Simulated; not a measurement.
# LuVO4 (I4_1/amd): melt, quench and glass

What does a liquid and a glass of the formula of LuVO4 (I4_1/amd) look like? Random packing, a short run at 3794 K, a quench and a relaxation.

Method: DFT PBE, scalar-relativistic, plane waves, PAW.

1 further run of the same task is left out (set aside as unsound or not needed).

### 1 Starting point

The cell holds 24 atoms (Lu4O16V4): a = 7.268 Å, b = 7.268 Å, c = 7.268 Å, α = 90.00°, β = 90.00°, γ = 90.00°.

The coordinates of this cell stand in the input of its own run.

The host was relaxed before at PBE: a = 7.092 Å, b = 7.092 Å, c = 6.256 Å, α = 90.00°, β = 90.00°, γ = 90.00° (conventional cell), 13.112 Å³/atom.

### 2 Relaxing the overlaps of the random packing

Contents of input.yaml:

```yaml
crystal:
  lattice:
    - [7.2679630866, 0.0, 0.0]
    - [0.0, 7.2679630866, 0.0]
    - [0.0, 0.0, 7.2679630866]
  atoms:
    - { symbol: Lu, position: [0.5297319945, 0.4629580246, 0.8807175752] }
    - { symbol: Lu, position: [0.9261867243, 0.6680262282, 0.2892648379] }
    - { symbol: Lu, position: [0.9154898638, 0.0485049301, 0.9901063631] }
    - { symbol: Lu, position: [0.9749331989, 0.2561991338, 0.4435927906] }
    - { symbol: O, position: [0.5678232063, 0.9131724744, 0.0995417013] }
    - { symbol: O, position: [0.3840686068, 0.6472886279, 0.7131136034] }
    - { symbol: O, position: [0.7143603988, 0.4577305309, 0.5651123026] }
    - { symbol: O, position: [0.8192465369, 0.7639760104, 0.8471336377] }
    - { symbol: O, position: [0.3097391317, 0.120039549, 0.6569069566] }
    - { symbol: O, position: [0.9564369669, 0.3892370496, 0.9513034279] }
    - { symbol: O, position: [0.7470225718, 0.4441850354, 0.2098652005] }
    - { symbol: O, position: [0.8827263172, 0.0512364602, 0.2818799085] }
    - { symbol: O, position: [0.3106397561, 0.4595019631, 0.2991064868] }
    - { symbol: O, position: [0.3158144479, 0.1043537741, 0.2677135634] }
    - { symbol: O, position: [0.7335268223, 0.110511146, 0.7939011913] }
    - { symbol: O, position: [0.5796974922, 0.8782257593, 0.590956531] }
    - { symbol: O, position: [0.0720338049, 0.7485752469, 0.5055782013] }
    - { symbol: O, position: [0.2435807745, 0.8674930199, 0.9919487294] }
    - { symbol: O, position: [0.5550181534, 0.2053526843, 0.4437600614] }
    - { symbol: O, position: [0.243034792, 0.1949215628, 0.9628508262] }
    - { symbol: V, position: [0.055892087, 0.6508959088, 0.6858423667] }
    - { symbol: V, position: [0.4711709976, 0.3032668225, 0.2763244586] }
    - { symbol: V, position: [0.5116515125, 0.731594306, 0.4512100248] }
    - { symbol: V, position: [0.3727742055, 0.9677765627, 0.8660015809] }
basis:
  ecutwfc: 420
kpoints:
  mp_grid: { grid: [1, 1, 1] }
hamiltonian:
  xc: pbe
scf:
  occupations: { method: gaussian, width: 0.1 }
  convergence: { dr2_threshold: 0.0001 }
output:
  forces: true
  stress: false
  eigenvalues: true
relax:
  adjacent_minimum: "off"
  f_tol: 0.3
  max_steps: 10
```

Command:

```sh
dft run input.yaml --threads 8 --pin off --max-ram 14336MiB --backend cpu --events-out ev --progress --plain --runs-dir out
```

The program printed:

```text
Warning: scf.convergence.dr2_threshold = 1e-4 eV is looser than this run's default, which is 1e-7 eV or tighter. The error in the forces grows as the threshold's square root, so leave the key out unless less accurate forces are enough
Warning: RAYON_NUM_THREADS=8 ignored (pool sized by the plan → 8); use --threads N
Engine: dft, aarch64-unknown-linux-gnu
Pseudopotentials: kind: paw
Pseudopotential: Lu, paw, valence charge 25, recommended cutoff 420 eV (normal), Lu.paw
Pseudopotential: O, paw, valence charge 6, recommended cutoff 420 eV (normal), O.paw
Pseudopotential: V, paw, valence charge 13, recommended cutoff 420 eV (normal), V.paw
Functional definition: PBE
  parameter kappa = 0.804
  parameter beta = 0.06672455060314922
  exchange = pbe_x(kappa = kappa, mu = beta*pi^2/3)
  correlation = pbe_c(beta = beta)
Crystal: 24 atoms, lattice volume = 383.918 Å³
Basis set: ecut = 420 eV, 7497 PW (Γ), exchange–correlation on 100×100×100 points (8 copies of the dense FFT grid, shifted against one another)
Bands: 149, of which v1, the nominal top of the filled ones, is band 124 counted from 1 (123 counted from 0)
Symmetry: 1 space group operations
Space group: P1 (ITA 1), of the structure as read, at distance tolerance 7.3e-5 Å
k-points: 1
Non-local potential: Lu, projectors of the file, l = 0: 3, l = 1: 2, l = 2: 2, l = 3: 3
Non-local potential: O, projectors of the file, l = 0: 2, l = 1: 2, l = 2: 1
Non-local potential: V, projectors of the file, l = 0: 3, l = 1: 2, l = 2: 3, l = 3: 1
PAW form: soft (Blöchl's): semilocal exchange-correlation on the pseudo side does not see the compensation charge
PAW one-centre angular grid: Lu, 590 points (default); XC on 64 Gauss nodes
PAW one-centre angular grid: O, 110 points (default); XC on 64 Gauss nodes
PAW one-centre angular grid: V, 590 points (default); XC on 64 Gauss nodes
Initial density: superposition of atomic densities (neutral atoms: chi_scale 0, normalization atom), corrected by the library's trained network
Initial wavefunctions: pseudopotential atomic-orbital guess
Functional: x = pbe(κ = 0.804, μ = 0.2195149727645171), c = pbe(β = 0.06672455060314922)
SCF iter   1: F=—  HF=-79648.795234 eV  |F-HF|=—  |Δ(HF+E_count)|=         —  Δρ=2.20e-2  dr2=1.89e0  ethr=1.77e-3  ⟨swp⟩=6.0  Hψ=706  notcnv=0  defer=1
preconditioner: auto → LDOS  [insulator: Δε(μ)=0.191 eV  Ē_g=10.377 eV  σ=0.100 eV  W_gap=0.82  n_scr=92 (ndim 8)  ℏωp=27.3 eV  f_vac=0.098  D(μ)=9.13/eV (n_scr^D=56)  ε∞_Penn≈7.9  β→1.0]
SCF iter   2: F=—  HF=-79648.958414 eV  |F-HF|=—  |Δ(HF+E_count)|=   1.63e-1  Δρ=4.24e-2  dr2=8.86e0  ethr=7.63e-4  ⟨swp⟩=3.0  Hψ=285  notcnv=0  defer=15  recentre
SCF iter   3: F=—  HF=-79648.676780 eV  |F-HF|=—  |Δ(HF+E_count)|=   2.82e-1  Δρ=1.45e-2  dr2=1.01e0  ethr=7.63e-4  ⟨swp⟩=3.0  Hψ=272  notcnv=0  defer=15
SCF iter   4: F=—  HF=-79648.621470 eV  |F-HF|=—  |Δ(HF+E_count)|=   5.53e-2  Δρ=5.53e-3  dr2=1.54e-1  ethr=4.08e-4  ⟨swp⟩=2.0  Hψ=173  notcnv=0  defer=15
SCF iter   5: F=—  HF=-79648.616207 eV  |F-HF|=—  |Δ(HF+E_count)|=   5.26e-3  Δρ=3.90e-3  dr2=7.78e-2  ethr=6.20e-5  ⟨swp⟩=2.0  Hψ=264  notcnv=0  defer=15
SCF iter   6: F=—  HF=-79648.613218 eV  |F-HF|=—  |Δ(HF+E_count)|=   2.99e-3  Δρ=1.91e-3  dr2=1.54e-2  ethr=3.14e-5  ⟨swp⟩=2.0  Hψ=233  notcnv=0  defer=15
SCF iter   7: F=—  HF=-79648.613816 eV  |F-HF|=—  |Δ(HF+E_count)|=   5.98e-4  Δρ=1.33e-3  dr2=7.87e-3  ethr=6.23e-6  ⟨swp⟩=2.0  Hψ=235  notcnv=0  defer=15
SCF iter   8: F=—  HF=-79648.614189 eV  |F-HF|=—  |Δ(HF+E_count)|=   3.73e-4  Δρ=7.38e-4  dr2=2.55e-3  ethr=3.17e-6  ⟨swp⟩=2.0  Hψ=139  notcnv=0  defer=15
SCF iter   9: F=—  HF=-79648.614399 eV  |F-HF|=—  |Δ(HF+E_count)|=   2.10e-4  Δρ=3.40e-4  dr2=5.16e-4  ethr=1.03e-6  ⟨swp⟩=2.0  Hψ=197  notcnv=0  defer=15
SCF iter  10: F=—  HF=-79648.614394 eV  |F-HF|=—  |Δ(HF+E_count)|=   4.55e-6  Δρ=2.62e-4  dr2=3.23e-4  ethr=2.08e-7  ⟨swp⟩=2.0  Hψ=235  notcnv=0  defer=15
SCF iter  11: F=-79648.614369 eV  HF=-79648.614403 eV  |F-HF|=3.44e-5  |Δ(HF+E_count)|=   8.77e-6  Δρ=1.11e-4  dr2=5.05e-5  ethr=4.03e-8  ⟨swp⟩=13.0  Hψ=939  notcnv=0
SCF 1 converged in 11 iterations: F = -79648.614369 eV  dr2 = 5.05e-5
relax step   1: F+E_penalty+E_count = -79648.61436860 eV  Δ(F+E_penalty+E_count) = +0.000e0 eV  max|allowed force component| = 1.134e1 eV/Å  Δτ_max = 0.0000 Å  (11 SCF iters, accepted)
[... 17 lines left out ...]
relax step   2: F+E_penalty+E_count = -79654.42492063 eV  Δ(F+E_penalty+E_count) = -5.811e0 eV  max|allowed force component| = 7.105e0 eV/Å  Δτ_max = 0.1950 Å  (13 SCF iters, accepted)
[... 39 lines left out ...]
relax step   4: F+E_penalty+E_count = -79664.06694681 eV  Δ(F+E_penalty+E_count) = -4.345e0 eV  max|allowed force component| = 3.118e0 eV/Å  Δτ_max = 0.1950 Å  (16 SCF iters, accepted)
[... 1 line left out ...]
relax step   6: F+E_penalty+E_count = -79671.97485500 eV  Δ(F+E_penalty+E_count) = -3.826e0 eV  max|allowed force component| = 2.272e0 eV/Å  Δτ_max = 0.1946 Å  (11 SCF iters, accepted)
[... 1 line left out ...]
relax step   8: F+E_penalty+E_count = -79677.42884672 eV  Δ(F+E_penalty+E_count) = -2.341e0 eV  max|allowed force component| = 1.376e0 eV/Å  Δτ_max = 0.1949 Å  (11 SCF iters, accepted)
[... 28 lines left out ...]
relax step  10: F+E_penalty+E_count = -79680.45930247 eV  Δ(F+E_penalty+E_count) = -1.155e0 eV  max|allowed force component| = 1.030e0 eV/Å  Δτ_max = 0.1952 Å  (10 SCF iters, accepted)
Step failed. What follows is not a result of the run: it is the report of the last solve that finished, which converged after 10 SCF iterations.
Free energy (F): -79680.459302 eV
Harris-Foulkes:  -79680.459339 eV  (|F-HF|=3.68e-5)
Internal energy: -79680.459302 eV  (E = F + TS)
E sigma→0 (E₀):  -79680.459302 eV
Fermi energy:    6.760409 eV
--- Per-component energies (eV) ---
  E_band       = -1965.411362
  E_kinetic    = 5799.027340
  E_local      = -46911.680107  (includes V_loc(G=0)·N_el)
  E_nonlocal   = 2872.058041
  E_hartree    = 19695.594810
  E_xc         = -2569.383777
  E_vxc        = -3191.953908  (∫ρ·V_xc dr)
  E_paw        = -36460.353054  (= ΣΔE_a)
  E_vpaw       = 75.938513  (= ΣTr[D̂ρ^β])
  E_aug_tail   = 0.039866  (compensation charges beyond the density's cutoff)
  E_ewald      = -22105.762421
  E_smearing   = -0.000000  (= −TS)
  E_closure    = -0.000000  (closes the sum)
  Σ components = -79680.459302   (vs F -79680.459302, Δ=0.00e0)
--- Forces (eV/Å), atoms counted from 1 ---
  atom   1  Lu     0.08388794    -0.09883292     0.12006396
  atom   2  Lu    -0.11278314    -0.15905234    -0.05635018
  atom   3  Lu    -0.40593788    -0.51485819     0.12250102
  atom   4  Lu     0.34087946     0.03691464    -0.30183219
  atom   5  O      0.85479847    -0.28786942    -0.15251716
  atom   6  O      0.39129448     0.12293209    -0.49026360
  atom   7  O     -0.26090190     0.02432587    -0.39768625
  atom   8  O      0.26333173    -0.56560130    -0.45656326
  atom   9  O      0.58868862     0.08271177    -1.03017246
  atom  10  O      0.31376827     0.58467085    -0.11268058
  atom  11  O      0.39744121     0.30587772     0.50853672
  atom  12  O     -0.24100050    -0.02015454     0.33232051
  atom  13  O      0.02257107     0.38467985     0.12928720
  atom  14  O     -0.38690091     0.61998682    -0.05064220
  atom  15  O      0.11238899     0.11998313    -0.06159622
  atom  16  O     -0.16715247    -0.43939221    -0.08173543
  atom  17  O      0.17244976     0.25203649     0.15517069
  atom  18  O     -0.37313763     0.01876708     0.05235898
  atom  19  O     -0.28487497    -0.43490393    -0.47515345
  atom  20  O      0.27141614     0.01969009     0.69179239
  atom  21  V     -0.02769860    -0.38773134     0.40860609
  atom  22  V     -0.90151372    -0.33105303    -0.21541832
  atom  23  V     -0.33535105     0.09564774     0.61748146
  atom  24  V     -0.30990305     0.56471065     0.74262965
  max |Σ_I F_I| component: 6.51e-3 eV/Å
--- Band table (eV) ---
[... 1 line left out ...]
End of that report.
Error: geometry relaxation did not converge after 10 steps: max|allowed force component| = 1.03e0 eV/Å (threshold 3.0e-1). Raise `relax.max_steps` over both its present limit and 10, loosen `relax.f_tol`, or start from a geometry closer to equilibrium. Where this run's directory can be resumed (`checkpoint.write`), a resume goes on for up to `relax.max_steps` more
```

Wall time 21 s (8 threads of Arm Neoverse V1, shared host); peak memory 0.58 GiB.

Relaxation path:

| step | energy from step 1 (eV/cell) | largest force component (eV/Å) |
| --- | --- | --- |
| 1 | 0.0000 | 11.3396 |
| 2 | -5.8106 | 7.1053 |
| 3 | -11.1077 | 3.5626 |
| 4 | -15.4526 | 3.1178 |
| 5 | -19.5347 | 2.4459 |
| 6 | -23.3605 | 2.2717 |
| 7 | -26.4736 | 1.6839 |
| 8 | -28.8145 | 1.3763 |
| 9 | -30.6897 | 1.4191 |
| 10 | -31.8449 | 1.0301 |

Step 1 is the start. It did not converge within 10 steps.

The atom that moved most is O20, by 1.26 Å.

### 3 The hot run at 3794 K

Contents of input.yaml:

```yaml
crystal:
  lattice:
    - [7.2679630866, 0.0, 0.0]
    - [0.0, 7.2679630866, 0.0]
    - [0.0, 0.0, 7.2679630866]
  atoms:
    - { symbol: Lu, position: [0.6332006568, 0.4296621987, 0.8826611973] }
    - { symbol: Lu, position: [0.8420390868, 0.7181954473, 0.3021889316] }
    - { symbol: Lu, position: [0.9286790425, 0.0495819799, 0.9700507441] }
    - { symbol: Lu, position: [0.832364299, 0.207925657, 0.4770710801] }
    - { symbol: O, position: [0.5657259057, 0.9105924069, -0.0163506609] }
    - { symbol: O, position: [0.3942990582, 0.6072668432, 0.7385095296] }
    - { symbol: O, position: [0.7018919798, 0.4897174019, 0.5719283313] }
    - { symbol: O, position: [0.8661814768, 0.7799857997, 0.8723017611] }
    - { symbol: O, position: [0.3280478962, 0.0488718773, 0.7069301177] }
    - { symbol: O, position: [1.0314868018, 0.4579721939, 0.8437042025] }
    - { symbol: O, position: [0.746271952, 0.4832847881, 0.1376000384] }
    - { symbol: O, position: [0.8778685202, 0.0060996457, 0.2492647498] }
    - { symbol: O, position: [0.3728995274, 0.5149380859, 0.3439248343] }
    - { symbol: O, position: [0.2043392326, 0.1769051362, 0.3411404228] }
    - { symbol: O, position: [0.7780708202, 0.1875747006, 0.765681792] }
    - { symbol: O, position: [0.5998950391, 0.8157259372, 0.4570599713] }
    - { symbol: O, position: [0.0237150351, 0.6851852356, 0.5413331016] }
    - { symbol: O, position: [0.1782579224, 0.8548038737, 0.9656394668] }
    - { symbol: O, position: [0.5619501573, 0.1975919502, 0.4006624642] }
    - { symbol: O, position: [0.3990402765, 0.249182746, 1.0165414865] }
    - { symbol: V, position: [0.0588774317, 0.6739959933, 0.7780907708] }
    - { symbol: V, position: [0.3917664366, 0.2814411652, 0.2721604357] }
    - { symbol: V, position: [0.5042876465, 0.6159504316, 0.5263134876] }
    - { symbol: V, position: [0.371444099, 1.0025711349, 0.9193241518] }
basis:
  ecutwfc: 420
kpoints:
  mp_grid: { grid: [1, 1, 1] }
hamiltonian:
  xc: pbe
scf:
  occupations: { method: gaussian, width: 0.1 }
  convergence: { dr2_threshold: 1.0e-06 }
output:
  forces: true
  stress: true
  eigenvalues: true
md:
  timestep: 2.0
  n_steps: 240
  ensemble: nvt_langevin
  friction: 0.04
  temperature: 3794
  initial_velocities: maxwell_boltzmann
  seed: 12931
```

Command:

```sh
dft run input.yaml --threads 8 --pin off --max-ram 14336MiB --backend cpu --events-out ev --progress --plain --runs-dir out
```

The program printed (excerpt; [...] marks lines left out):

```text
Warning: md: disabling space-group detection — thermal motion breaks the input geometry's symmetry, so no spatial operation reduces the k-mesh or symmetrises the density; time reversal is kept, so that k and −k are solved as one point where they differ and the mesh holds both, and exact [...]
Warning: scf.convergence.dr2_threshold = 1e-6 eV is looser than this run's default, which is 1e-7 eV or tighter. The error in the forces grows as the threshold's square root, so leave the key out unless less accurate forces are enough
Warning: output.stress: scf.convergence.dr2_threshold = 1e-6 eV is looser than the 2.4e-9 eV advised for a printed stress (1e-10 eV for each atom of the cell: 24). What an SCF threshold leaves in a stress goes as its square root, and in the free energy as the threshold itself, and one [...]
Warning: RAYON_NUM_THREADS=8 ignored (pool sized by the plan → 8); use --threads N
[...]
md step     0: t =     0.00 fs  T =  3635.9 K  F+E_penalty+E_count = -79680.45934896 eV  E_kin = 11.279486 eV  P_inst = 0.7534 GPa  (13 SCF iters)
[...]
md step     6: t =    12.00 fs  T =  2586.8 K  F+E_penalty+E_count = -79674.17530789 eV  E_kin = 8.024923 eV  P_inst = 5.5983 GPa  (10 SCF iters)
[...]
md step    12: t =    24.00 fs  T =  2788.6 K  F+E_penalty+E_count = -79671.50862592 eV  E_kin = 8.651048 eV  P_inst = 1.4713 GPa  (11 SCF iters)
[...]
md step    18: t =    36.00 fs  T =  3123.9 K  F+E_penalty+E_count = -79671.32146765 eV  E_kin = 9.691102 eV  P_inst = 5.3894 GPa  (11 SCF iters)
[...]
md step    24: t =    48.00 fs  T =  4552.5 K  F+E_penalty+E_count = -79671.71056804 eV  E_kin = 14.123008 eV  P_inst = 9.1291 GPa  (10 SCF iters)
md step    25: t =    50.00 fs  T =  4820.0 K  F+E_penalty+E_count = -79671.95544710 eV  E_kin = 14.952784 eV  P_inst = 8.4705 GPa  (11 SCF iters)
```

### 4 More of the same log: melt, thermostat set to 3794 K

The log, continued (excerpt; [...] marks lines left out):

```text
md step    26: t =    52.00 fs  T =  5433.3 K  F+E_penalty+E_count = -79672.36919448 eV  E_kin = 16.855446 eV  P_inst = 7.8458 GPa  (10 SCF iters)
[...]
md step    58: t =   116.00 fs  T =  3374.2 K  F+E_penalty+E_count = -79674.49612872 eV  E_kin = 10.467731 eV  P_inst = 6.2542 GPa  (11 SCF iters)
[...]
md step   154: t =   308.00 fs  T =  3378.9 K  F+E_penalty+E_count = -79672.61192980 eV  E_kin = 10.482057 eV  P_inst = 0.2125 GPa  (11 SCF iters)
md step   155: t =   310.00 fs  T =  3604.7 K  F+E_penalty+E_count = -79672.53903395 eV  E_kin = 11.182581 eV  P_inst = 0.9806 GPa  (11 SCF iters)
md step   156: t =   312.00 fs  T =  3634.2 K  F+E_penalty+E_count = -79672.38554511 eV  E_kin = 11.274131 eV  P_inst = 2.0359 GPa  (11 SCF iters)
```

### 5 The log goes on: melt, thermostat set to 3794 K

The log, continued (excerpt; [...] marks lines left out):

```text
md step   157: t =   314.00 fs  T =  3868.6 K  F+E_penalty+E_count = -79672.27510600 eV  E_kin = 12.001182 eV  P_inst = 3.0871 GPa  (11 SCF iters)
[...]
md step   178: t =   356.00 fs  T =  3938.2 K  F+E_penalty+E_count = -79672.54471419 eV  E_kin = 12.217376 eV  P_inst = 1.4176 GPa  (11 SCF iters)
[...]
  atom   7  O      1.36932821     0.10435706    -2.92956027
  atom   8  O      0.40179643    -0.97205536    -1.32556688
[...]
--- Stress (GPa, compression-positive) ---
       -4.806298       2.518949       0.212504
        2.518949     -11.829425      -2.481865
        0.212504      -2.481864      -9.362216
  P = ⅓ Tr σ = -8.6660 GPa (-86.660 kbar)
--- Band table (eV) ---
[...]
--- MD trajectory: 240 steps, t = 0.0 → 480.0 fs ---
  final state: T = 3132.9 K   F+E_penalty+E_count = -79670.36076982 eV   E_kin = 9.719002 eV
```

Wall time 7.2 min (8 threads of Arm Neoverse V1, shared host); peak memory 0.59 GiB.

### 6 The trajectory

One step in 18; energies are changes from step 0; msd is the mean square displacement from the start, the centre of mass held:

| time (fs) | T (K) | potential energy change (meV/atom) | pressure (GPa) | msd O (Å²) | msd V (Å²) | msd Lu (Å²) |
| --- | --- | --- | --- | --- | --- | --- |
| 0.0 | 3636 | 0.0 | 0.8 | 0.000 | 0.000 | 0.000 |
| 36.0 | 3124 | 380.7 | 5.4 | 0.199 | 0.043 | 0.010 |
| 72.0 | 2902 | 432.6 | 1.0 | 0.503 | 0.166 | 0.073 |
| 108.0 | 3815 | 216.3 | 3.7 | 0.470 | 0.201 | 0.076 |
| 144.0 | 3972 | 301.9 | 9.8 | 0.714 | 0.296 | 0.147 |
| 180.0 | 3795 | 351.4 | 2.9 | 0.837 | 0.383 | 0.175 |
| 216.0 | 4193 | 404.8 | 2.1 | 1.386 | 0.485 | 0.244 |
| 252.0 | 3624 | 286.0 | 2.2 | 1.788 | 0.575 | 0.292 |
| 288.0 | 3558 | 254.6 | -3.1 | 1.943 | 0.593 | 0.288 |
| 324.0 | 4935 | 330.4 | 0.7 | 1.745 | 0.594 | 0.357 |
| 360.0 | 3179 | 383.3 | 0.1 | 1.724 | 0.839 | 0.473 |
| 396.0 | 3850 | 345.8 | -3.4 | 1.672 | 0.752 | 0.564 |
| 432.0 | 3472 | 392.5 | -1.8 | 1.675 | 0.693 | 0.675 |
| 468.0 | 3230 | 451.6 | -3.4 | 1.872 | 0.768 | 0.573 |
| 480.0 | 3133 | 420.8 | -6.0 | 1.898 | 0.840 | 0.578 |

time (fs), T (K) and a bar:
```
      0.0       3636 #################
     20.0       3039 ##########
     42.0       4652 ##############################
     62.0       3238 #############
     84.0       3611 #################
    104.0       3838 ####################
    126.0       3014 ##########
    146.0       4292 ##########################
    166.0       3887 #####################
    188.0       3783 ###################
    208.0       3673 ##################
    230.0       4564 #############################
    250.0       3612 #################
    272.0       2228 
    292.0       2912 ########
    314.0       3869 ####################
    334.0       3848 ####################
    354.0       3769 ###################
    376.0       2283 #
    396.0       3850 ####################
    418.0       3505 ################
    438.0       3433 ###############
    460.0       4149 ########################
    480.0       3133 ###########
```

Pair distribution over the second half of the run:

| r (Å) | g O–O | g Lu–O | g O–V |
| --- | --- | --- | --- |
| 0.68 | 0.00 | 0.00 | 0.00 |
| 0.84 | 0.00 | 0.00 | 0.00 |
| 1.00 | 0.00 | 0.00 | 0.00 |
| 1.16 | 0.00 | 0.00 | 0.00 |
| 1.32 | 0.00 | 0.00 | 0.02 |
| 1.48 | 0.00 | 0.00 | 1.50 |
| 1.64 | 0.00 | 0.02 | 5.39 |
| 1.80 | 0.00 | 0.18 | 4.39 |
| 1.96 | 0.06 | 1.58 | 2.45 |
| 2.12 | 0.18 | 2.64 | 0.80 |
| 2.28 | 0.48 | 2.72 | 0.25 |
| 2.44 | 1.10 | 2.48 | 0.27 |
| 2.60 | 1.56 | 1.44 | 0.22 |
| 2.76 | 1.83 | 0.66 | 0.21 |
| 2.92 | 1.91 | 0.55 | 0.37 |
| 3.08 | 1.74 | 0.50 | 0.52 |
| 3.24 | 1.45 | 0.52 | 0.52 |
| 3.40 | 1.12 | 0.63 | 0.79 |
| 3.56 | 0.94 | 0.75 | 0.94 |

First peaks of g(r) (not always the tallest), and, where a minimum follows, the mean number of second-named atoms round a first-named one up to the next minimum:

| pair | peak (Å) | height | minimum (Å) | neighbours |
| --- | --- | --- | --- | --- |
| O–O | 2.92 | 1.9 | - | - |
| Lu–O | 2.36 | 2.7 | 2.84 | 5.3 |
| O–V | 1.64 | 5.4 | 2.36 | 1.0 |

[end of part 1 of 4]
